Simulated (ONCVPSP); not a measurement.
# Arsenic: generating and testing an ONCV potential

Do these settings give a usable potential? It is generated, then checked for transferability, scattering, ghosts and hardness.

Program: ONCVPSP 4.0.1. Reference atom: PBEsol, scalar-relativistic, spherical and spin-unpolarised. All values are calculated.

### 1 The design

Typed settings, in words:

* element: arsenic (As, Z = 33)
* type: optimised norm-conserving Vanderbilt (ONCV)
* frozen core: [Ne]
* valence charge: 23
* reference configuration: 3s2 3p6 3d10 4s2 4p2.75 (charge +0.25)
* partial waves: 3s+4s: rc 0.90 bohr, ncon 5, nbas 8, qcut 11.7 1/bohr, 2 projectors; 3p+4p: rc 1.25 bohr, ncon 3, nbas 7, qcut 10 1/bohr, 2 projectors; 3d: rc 0.80 bohr, ncon 4, nbas 8, qcut 16.1 1/bohr, 2 projectors, debl 1.5 Ha; f scattering state at 0.08 Ha: rc 0.95 bohr, ncon 5, nbas 9, qcut 12.8 1/bohr, 2 projectors, debl 1.7 Ha
* local potential: polynomial inside 0.50 bohr (lpopt 5, dvloc0 0 Ha)
* core correction: polynomial model core, fcfact 0.75

### 2 The generation run

File As.dat:

```
# ATOM AND REFERENCE CONFIGURATION
# atsym  z   nc   nv     iexc    psfile
  As 33.00    3    5  -116133      upf
#
#   n    l    f
    1    0    2.00
    2    0    2.00
    2    1    6.00
    3    0    2.00
    3    1    6.00
    3    2   10.00
    4    0    2.00
    4    1    2.75
#
# PSEUDOPOTENTIAL AND OPTIMIZATION
# lmax
    3
#
#   l,   rc,      ep,       ncon, nbas, qcut
    0    0.90    0.00    5    8   11.70
    1    1.25    0.00    3    7   10.00
    2    0.80    0.00    4    8   16.10
    3    0.95    0.08    5    9   12.80
#
# LOCAL POTENTIAL
# lloc, lpopt,  rc(5),   dvloc0
    4    5    0.50    0.00
#
# VANDERBILT-KLEINMAN-BYLANDER PROJECTORs
# l, nproj, debl
    0    2    3.80
    1    2    2.30
    2    2    1.50
    3    2    1.70
#
# MODEL CORE CHARGE
# icmod, fcfact, rcfact
    1    0.75    0.00
#
# LOG DERIVATIVE ANALYSIS
# epsh1, epsh2, depsh
   -9.00    5.00    0.04
#
# OUTPUT GRID
# rlmax, drl
    6.00    0.01
#
# TEST CONFIGURATIONS
# ncnf
    4
# nvcnf
#   n    l    f
    5
    3    0    2.00
    3    1    6.00
    3    2   10.00
    4    0    2.00
    4    1    3.00
#
    5
    3    0    2.00
    3    1    6.00
    3    2   10.00
    4    0    2.00
    4    1    2.00
#
    5
    3    0    2.00
    3    1    6.00
    3    2   10.00
    4    0    2.00
    4    1    1.00
#
    5
    3    0    2.00
    3    1    5.00
    3    2   10.00
    4    0    2.00
    4    1    3.00
#
```

Started as:

```console
$ oncvpsp.x < As.dat > As.out
```

What the program wrote to As.out (without the consistency checks and plot data):

```text
ONCVPSP  (Optimized Norm-Conservinng Vanderbilt PSeudopotential)
scalar-relativistic version 4.0.1

#   n    l    f        energy (Ha)
    1    0    2.00    -4.3041967E+02
    2    0    2.00    -5.4676091E+01
    2    1    6.00    -4.7967000E+01
    3    0    2.00    -7.0615011E+00
    3    1    6.00    -4.9873970E+00
    3    2   10.00    -1.5760733E+00
    4    0    2.00    -6.0927823E-01
    4    1    2.75    -2.6093818E-01

Reference configufation results
  iterations    22
  all-electron total energy (Ha)   -2.25915022D+03

Begin loop to  construct optimized pseudo wave functions
and semi-local pseudopoentials for all angular momenta

Calculating optimized projector #   1

 for l=   0

    Fraction of norm inside rc  0.904840
    Optimizing pswf for qcut=  11.69 a_B^-1,  ecut=  68.37 Ha
    Residual kinetic energy error=  1.73D-03 Ha

    Energy error per electron        Cutoff
         Ha          eV             Ha
         0.01000     0.27211       55.94
         0.00100     0.02721       95.05
         0.00010     0.00272      197.23
         0.00001     0.00027      226.17

Calculating optimized projector #   2

 for l=   0

    Fraction of norm inside rc  0.046465
    Optimizing pswf for qcut=  11.69 a_B^-1,  ecut=  68.37 Ha
    Residual kinetic energy error=  4.99D-04 Ha

    Energy error per electron        Cutoff
         Ha          eV             Ha
         0.01000     0.27211       45.38
         0.00100     0.02721       63.47
         0.00010     0.00272      114.75
         0.00001     0.00027      217.73

Calculating optimized projector #   1

 for l=   1

    Fraction of norm inside rc  0.980835
    Optimizing pswf for qcut=   9.98 a_B^-1,  ecut=  49.85 Ha
    Residual kinetic energy error=  3.29D-05 Ha

    Energy error per electron        Cutoff
         Ha          eV             Ha
         0.01000     0.27211       35.50
         0.00100     0.02721       41.59
         0.00010     0.00272       47.18
         0.00001     0.00027      106.85

Calculating optimized projector #   2

 for l=   1

    Fraction of norm inside rc  0.068580
    Optimizing pswf for qcut=   9.98 a_B^-1,  ecut=  49.85 Ha
    Residual kinetic energy error=  2.20D-05 Ha

    Energy error per electron        Cutoff
         Ha          eV             Ha
         0.01000     0.27211       30.11
         0.00100     0.02721       38.93
         0.00010     0.00272       45.76
         0.00001     0.00027       61.75

WARNING wellstate: negative energy specified for n= 4 l=  2
WARNING scattering state with energy  0.25000000
WARNING will be used for the first projector

   Wellstate for l =  2  n =  4
     eigenvalue =   0.2500
     asymptotic potential =   0.7500
     half-point radius =  5.0547

Calculating optimized projector #   1

 for l=   2

    Fraction of norm inside rc  0.710352
    Optimizing pswf for qcut=  16.11 a_B^-1,  ecut= 129.74 Ha
    Residual kinetic energy error=  8.53D-04 Ha

    Energy error per electron        Cutoff
         Ha          eV             Ha
         0.01000     0.27211      109.97
         0.00100     0.02721      128.01
         0.00010     0.00272      346.17
         0.00001     0.00027      466.25

Calculating optimized projector #   2

 for l=   2

    Fraction of norm inside rc  0.021602
    Optimizing pswf for qcut=  16.11 a_B^-1,  ecut= 129.74 Ha
    Residual kinetic energy error=  5.82D-05 Ha

    Energy error per electron        Cutoff
         Ha          eV             Ha
         0.01000     0.27211       82.63
         0.00100     0.02721      107.43
         0.00010     0.00272      125.73
         0.00001     0.00027      183.74

   Wellstate for l =  3  n =  4
     eigenvalue =   0.0800
     asymptotic potential =   0.5800
     half-point radius = 26.8271

   Wellstate for l =  3  n =  5
     eigenvalue =   1.7800
     asymptotic potential =   2.2800
     half-point radius =  4.1259

Calculating optimized projector #   1

 for l=   3

    Fraction of norm inside rc  0.000001
    Optimizing pswf for qcut=  12.80 a_B^-1,  ecut=  81.86 Ha
    Residual kinetic energy error=  4.96D-10 Ha

    Energy error per electron        Cutoff
         Ha          eV             Ha
         0.01000     0.27211        0.22
         0.00100     0.02721        0.45
         0.00010     0.00272        1.19
         0.00001     0.00027        3.56

Calculating optimized projector #   2

 for l=   3

    Fraction of norm inside rc  0.007382
    Optimizing pswf for qcut=  12.80 a_B^-1,  ecut=  81.86 Ha
    Residual kinetic energy error=  8.36D-06 Ha

    Energy error per electron        Cutoff
         Ha          eV             Ha
         0.01000     0.27211       15.50
         0.00100     0.02721       38.06
         0.00010     0.00272       62.08
         0.00001     0.00027       80.74

Construct Vanderbilt / Kleinmman-Bylander projectors

B matrix Hermiticity error, ll=   0
   1   2    1.3642E-03

  Orthonormal projector coefficients  4.5434E+01  6.6654E+00

B matrix Hermiticity error, ll=   1
   1   2    6.6322E-04

  Orthonormal projector coefficients  2.2567E+01 -2.3368E+00

B matrix Hermiticity error, ll=   2
   1   2    1.9345E-04

  Orthonormal projector coefficients -1.5560E+01 -7.4336E+00

B matrix Hermiticity error, ll=   3
   1   2    3.8382E-08

  Orthonormal projector coefficients -4.3894E+01 -1.5352E+01

Model core correction analysis
  based on d2Exc/dn_idn_j

d2excae - all-electron derivatives

   -4.684230D-02   -4.419045D-02   -3.649028D-02   -2.730255D-03
   -1.447799D-03
   -4.420288D-02   -4.318856D-02   -3.601195D-02   -2.826499D-03
   -1.491331D-03
   -3.657227D-02   -3.609930D-02   -3.535893D-02   -3.101643D-03
   -1.456921D-03
   -3.187787D-03   -3.453972D-03   -4.026612D-03   -1.935131D-03
   -6.621096D-04
   -1.685937D-03   -1.822841D-03   -1.971036D-03   -8.452300D-04
   -3.054621D-04

d2excps - pseudofunction derivatives with no core correction

   -4.992628D-02   -4.418315D-02   -4.135537D-02   -3.275065D-03
   -1.671390D-03
   -4.419569D-02   -4.284229D-02   -3.930121D-02   -2.750742D-03
   -1.451817D-03
   -4.143745D-02   -3.938842D-02   -3.868539D-02   -3.482402D-03
   -1.705416D-03
   -3.732325D-03   -3.378073D-03   -4.407314D-03   -1.981164D-03
   -6.697310D-04
   -1.909500D-03   -1.783282D-03   -2.219531D-03   -8.528561D-04
   -3.078728D-04

rms 2nd derivative error    1.905743E-03

Polynomial model core charge

d2excps - pseudofunction derivatives with core correction

   -4.315570D-02   -4.157475D-02   -3.903849D-02   -2.560631D-03
   -1.471173D-03
   -4.158703D-02   -4.151131D-02   -3.791153D-02   -2.479701D-03
   -1.350208D-03
   -3.912024D-02   -3.799875D-02   -3.711663D-02   -3.250243D-03
   -1.603932D-03
   -3.018030D-03   -3.107028D-03   -4.175152D-03   -1.906191D-03
   -6.492296D-04
   -1.709261D-03   -1.681672D-03   -2.118045D-03   -8.323547D-04
   -3.003272D-04

rms 2nd derivative error    1.467076E-03

Pseudoatom total energy -326.228385

Diagnostic tests using Vanderbilt-Kleinman-Bylander pseudopotentials
  1 or more projectors used as specified by nproj input data

   l    rcore       rmatch      e in        delta e   norm test  slope test

   0   0.9027025   0.9301105  -7.0615011   0.0000008   1.0003188   1.0003179
   0   0.9027025   0.9301105  -0.6092782   0.0000354   1.0001218   1.0001025

   1   1.2543928   1.2924789  -4.9873970  -0.0000346   1.0002701   1.0002445
   1   1.2543928   1.2924789  -0.2609382   0.0000049   1.0000280   1.0000508

   2   0.8009124   0.8252298  -1.5760733  -0.0000428   1.0002577   1.0002889
   2   0.8009124   0.8252298   0.2500000  -0.0000415   1.0004980   1.0004980

   3   0.9526348   0.9815589   0.0800000   0.0001069   1.0001294   1.0001294
   3   0.9526348   0.9815589   1.7800000   0.0001382   1.0001869   1.0001869

 Testing for bound ghosts
   n   l    E NL Schr. Eq   E Basis Diag.   E Cutoff

   1   0       -7.061500       -7.061489    323.49
   2   0       -0.609243       -0.319761    323.49

   2   1       -4.987432       -4.987350    143.00
   3   1       -0.260933       -0.153342    143.00

   3   2       -1.576116       -1.567765    537.02

 Testing for highly-localized positive-energy ghosts
       l    <radius>/rc     E Basis Diag.   E Cutoff

       0        0.954918       26.038800    323.49  WARNING - GHOST(+)

Test configuration 0

   n   l     f        eae           eps        diff
   1   0  2.0000 -430.41966585
   2   0  2.0000  -54.67609063
   2   1  6.0000  -47.96699964
   3   0  2.0000   -7.06150108   -7.06150032    7.62D-07
   3   1  6.0000   -4.98739702   -4.98743158   -3.46D-05
   3   2 10.0000   -1.57607331   -1.57611613   -4.28D-05
   4   0  2.0000   -0.60927823   -0.60924279    3.54D-05
   4   1  2.7500   -0.26093818   -0.26093327    4.91D-06

    Total energies and differences
      AE_ref= -2.25915022D+03  AE_tst= -2.25915022D+03  dif=  0.00D+00
      PS_ref= -3.26228385D+02  PS_tst= -3.26228385D+02  dif= -7.39D-13
      PSP excitation error=  7.39D-13

Test configuration 1

   n   l     f        eae           eps        diff
   1   0  2.0000 -430.33645609
   2   0  2.0000  -54.59333899
   2   1  6.0000  -47.88418540
   3   0  2.0000   -6.97891045   -6.97892022   -9.78D-06
   3   1  6.0000   -4.90480894   -4.90485448   -4.55D-05
   3   2 10.0000   -1.49359592   -1.49363644   -4.05D-05
   4   0  2.0000   -0.53298506   -0.53295011    3.49D-05
   4   1  3.0000   -0.19096982   -0.19096541    4.41D-06

    Total energies and differences
      AE_ref= -2.25915022D+03  AE_tst= -2.25920662D+03  dif= -5.64D-02
      PS_ref= -3.26228385D+02  PS_tst= -3.26284794D+02  dif= -5.64D-02
      PSP excitation error=  6.67D-06

Test configuration 2

   n   l     f        eae           eps        diff
   1   0  2.0000 -430.70007122
   2   0  2.0000  -54.95402540
   2   1  6.0000  -48.24525576
   3   0  2.0000   -7.33851464   -7.33847760    3.70D-05
   3   1  6.0000   -5.26437289   -5.26435068    2.22D-05
   3   2 10.0000   -1.85242548   -1.85248601   -6.05D-05
   4   0  2.0000   -0.85928805   -0.85925108    3.70D-05
   4   1  2.0000   -0.49084431   -0.49083651    7.80D-06

    Total energies and differences
      AE_ref= -2.25915022D+03  AE_tst= -2.25887006D+03  dif=  2.80D-01
      PS_ref= -3.26228385D+02  PS_tst= -3.25948192D+02  dif=  2.80D-01
      PSP excitation error= -3.52D-05

Test configuration 3

   n   l     f        eae           eps        diff
   1   0  2.0000 -431.13499770
   2   0  2.0000  -55.38271398
   2   1  6.0000  -48.67472718
   3   0  2.0000   -7.76472608   -7.76463204    9.40D-05
   3   1  6.0000   -5.69044012   -5.69027150    1.69D-04
   3   2 10.0000   -2.27687320   -2.27698257   -1.09D-04
   4   0  2.0000   -1.23077025   -1.23072843    4.18D-05
   4   1  1.0000   -0.83408751   -0.83406724    2.03D-05

    Total energies and differences
      AE_ref= -2.25915022D+03  AE_tst= -2.25821072D+03  dif=  9.40D-01
      PS_ref= -3.26228385D+02  PS_tst= -3.25288765D+02  dif=  9.40D-01
      PSP excitation error= -1.19D-04

Test configuration 4

   n   l     f        eae           eps        diff
   1   0  2.0000 -431.40522662
   2   0  2.0000  -55.52994267
   2   1  6.0000  -48.83618286
   3   0  2.0000   -7.79983884   -7.78974006    1.01D-02
   3   1  5.0000   -5.71754236   -5.69713934    2.04D-02
   3   2 10.0000   -2.28026560   -2.27162793    8.64D-03
   4   0  2.0000   -0.96409613   -0.96406507    3.11D-05
   4   1  3.0000   -0.56064400   -0.56047008    1.74D-04

    Total energies and differences
      AE_ref= -2.25915022D+03  AE_tst= -2.25390734D+03  dif=  5.24D+00
      PS_ref= -3.26228385D+02  PS_tst= -3.20993055D+02  dif=  5.24D+00
      PSP excitation error=  7.55D-03
```

It took 5.2 s on 1 thread of AMD EPYC 9R45, shared host.

The projector energies used in the d channel were -1.576, 0.250 Ha; the program set a typed value aside.

All-electron and pseudo partial waves u(r) = r·R(r), from the program's wave files:

| r (bohr) | 3p AE | 3p PS | 3s AE | 3s PS |
| --- | --- | --- | --- | --- |
| 0.062 | -0.5561 | 0.0420 | -0.0559 | 0.1650 |
| 0.125 | -0.7061 | 0.1644 | -0.7577 | 0.3463 |
| 0.188 | -0.3068 | 0.3504 | -0.5691 | 0.5456 |
| 0.250 | 0.2498 | 0.5715 | 0.0237 | 0.7521 |
| 0.312 | 0.7423 | 0.8022 | 0.6261 | 0.9541 |
| 0.375 | 1.0957 | 1.0184 | 1.0796 | 1.1372 |
| 0.438 | 1.2963 | 1.1922 | 1.3416 | 1.2792 |
| 0.500 | 1.3722 | 1.3060 | 1.4415 | 1.3614 |
| 0.562 | 1.3622 | 1.3567 | 1.4300 | 1.3755 |
| 0.625 | 1.2946 | 1.3454 | 1.3456 | 1.3213 |
| 0.688 | 1.1938 | 1.2801 | 1.2211 | 1.2141 |
| 0.750 | 1.0789 | 1.1772 | 1.0821 | 1.0808 |
| 0.812 | 0.9598 | 1.0512 | 0.9411 | 0.9408 |
| 0.875 | 0.8416 | 0.9143 | 0.8047 | 0.8044 |
| 0.938 | 0.7307 | 0.7805 | 0.6801 | 0.6799 |
| 1.000 | 0.6310 | 0.6601 | 0.5711 | 0.5709 |
| 1.062 | 0.5415 | 0.5552 | 0.4761 | 0.4760 |
| 1.125 | 0.4611 | 0.4655 | 0.3934 | 0.3932 |
| 1.188 | 0.3911 | 0.3916 | 0.3234 | 0.3233 |
| 1.250 | 0.3313 | 0.3312 | 0.2655 | 0.2654 |
| 1.312 | 0.2799 | 0.2798 | 0.2172 | 0.2172 |
| 1.375 | 0.2352 | 0.2351 | 0.1767 | 0.1766 |
| 1.438 | 0.1972 | 0.1971 | 0.1433 | 0.1432 |
| 1.500 | 0.1655 | 0.1654 | 0.1163 | 0.1162 |
| 1.562 | 0.1387 | 0.1386 | 0.0943 | 0.0942 |
| 1.625 | 0.1157 | 0.1157 | 0.0760 | 0.0760 |

Densities times 4π (e/bohr³); a dash where the program caps the true core:

```
r (bohr)  pseudo valence  true core  model core
   0.062           19.08          –        1632
   0.188           67.62       1044       818.5
   0.312           145.9      100.5       100.5
   0.438           151.3      7.209       7.209
   0.562           98.15     0.5034      0.5034
   0.688           51.23    0.03333     0.03333
   0.812           25.57    0.00231     0.00231
   0.938            12.4  0.0001549   0.0001549
   1.062           6.453  1.098e-05   1.098e-05
   1.188           3.744   7.64e-07    7.64e-07
   1.312           2.468      1e-07       1e-07
   1.438           1.773          0           0
   1.562           1.362          0           0
```

### 3 The configuration tests of the same run

Energies count from the reference configuration 3s2 3p6 3d10 4s2 4p2.75; the error is all-electron less pseudo.

```csv
valence configuration,charge,ΔE all-electron (eV),error AE − PS (meV)
3s2 3p6 3d10 4s2 4p3,0,-1.535,+0.2
3s2 3p6 3d10 4s2 4p2,+1,7.623,-1.0
3s2 3p6 3d10 4s2 4p1,+2,25.565,-3.2
3s2 3p5 3d10 4s2 4p3,+1,142.666,+205
```

### 4 Scattering by logarithmic derivatives

Taken from the files of the generation run. The phase is arctan(r·R′/R) of the radial function R, unwrapped, with energies in Ha. A pole is an energy at which the radial function vanishes at the test radius. The pseudo phase is shifted by a multiple of π to meet the all-electron one at the reference energy. Levels narrower than the energy grid can be missing from the poles. The last column is the largest difference on the grid between −0.5 and +0.5 Ha.

```tsv
channel	radius (bohr)	reference (Ha)	poles AE	poles PS	window around the reference with phases within 0.05 rad (Ha)	largest difference near zero (rad)
s	0.91	-0.61	-5.08	-5.08	the whole range	0.000
p	1.27	-0.26	-4.70	-4.70	the whole range	0.000
d	0.81	-1.58	1.62	1.62	the whole range	0.000
f	0.96	0.08	none	none	the whole range	0.000
```

Phases (rad) along the scan:

```
E (Ha)    p AE    p PS    s AE    s PS
 -8.96   1.296   1.296  -0.224  -0.224
 -8.24   1.270   1.270  -0.807  -0.807
 -7.52   1.233   1.233  -1.155  -1.155
 -6.80   1.169   1.170  -1.347  -1.347
 -6.08   1.010   1.011  -1.465  -1.465
 -5.36  -0.275  -0.274  -1.545  -1.545
 -4.64  -1.599  -1.599  -1.606  -1.606
 -3.92  -1.777  -1.776  -1.655  -1.655
 -3.20  -1.871  -1.871  -1.699  -1.699
 -2.48  -1.959  -1.959  -1.739  -1.739
 -1.76  -2.067  -2.067  -1.779  -1.779
 -1.04  -2.225  -2.225  -1.820  -1.820
 -0.32  -2.491  -2.491  -1.865  -1.865
  0.40  -2.953  -2.952  -1.915  -1.915
  1.12  -3.549  -3.547  -1.974  -1.974
  1.84  -3.990  -3.987  -2.048  -2.048
  2.56  -4.240  -4.236  -2.142  -2.142
  3.28  -4.386  -4.382  -2.267  -2.268
  4.00  -4.479  -4.475  -2.441  -2.442
  4.72  -4.545  -4.540  -2.682  -2.685
```

### 5 Plane-wave cutoff and ghosts

From the same output: the cutoffs (Ha) at which the residual kinetic energy of the hardest occupied pseudo-wave falls to 1 and 0.1 mHa per electron are 128 Ha and 346 Ha.

The program's own ghost test: no bound ghost flagged; GHOST(+) flagged for s at 708.6 eV.

Cutoff (Ha) at which the first wave of each channel reaches a given error (Ha per electron):

```csv
error,s,p,d,f
1.0e-02,55.9,35.5,110.0,0.2
3.2e-03,63.7,38.8,118.6,0.3
1.0e-03,95.0,41.6,128.0,0.4
3.2e-04,172.8,44.4,224.0,0.7
1.0e-04,197.2,47.2,346.2,1.2
3.2e-05,213.6,50.5,379.0,2.1
1.0e-05,226.2,106.9,466.3,3.6
```

### 6 Outcome

```
                                                quantity                               value
  cutoffs for 1 and 0.1 mHa per electron, occupied waves                   128 Ha and 346 Ha
                                            bound ghosts                          none found
                                          GHOST(+) flags                         s at 709 eV
                            largest test error (AE − PS)  +205 meV, for 3s2 3p5 3d10 4s2 4p3
largest phase difference near zero energy, channels read                           0.000 rad
 rms error of d²Exc/dn², without and with the model core                   1.91 and 1.47 mHa
                 projector energies reset by the program                 d: -1.576, 0.250 Ha
```

In words: By total energies transferability is fair for so large an energy: the largest error is 205 meV on 142.7 eV, for 3s2 3p5 3d10 4s2 4p3. That test lies far up in energy; among those under 40 eV, nearer to bonding, the largest error is 3.2 meV. By its cutoff, 128 Ha for the looser tolerance, it is very hard. The tighter tolerance needs 346 Ha, and converged work needs a cutoff nearer that. At the looser tolerance the 3d wave is the slowest; 3s needs 95 Ha. It is free of bound ghosts as far as tested. Near zero energy the phases of the channels with partial waves agree within 0.001 rad. The program also flags highly localised states, GHOST(+) (s). All of this concerns the isolated atom, not yet a solid.
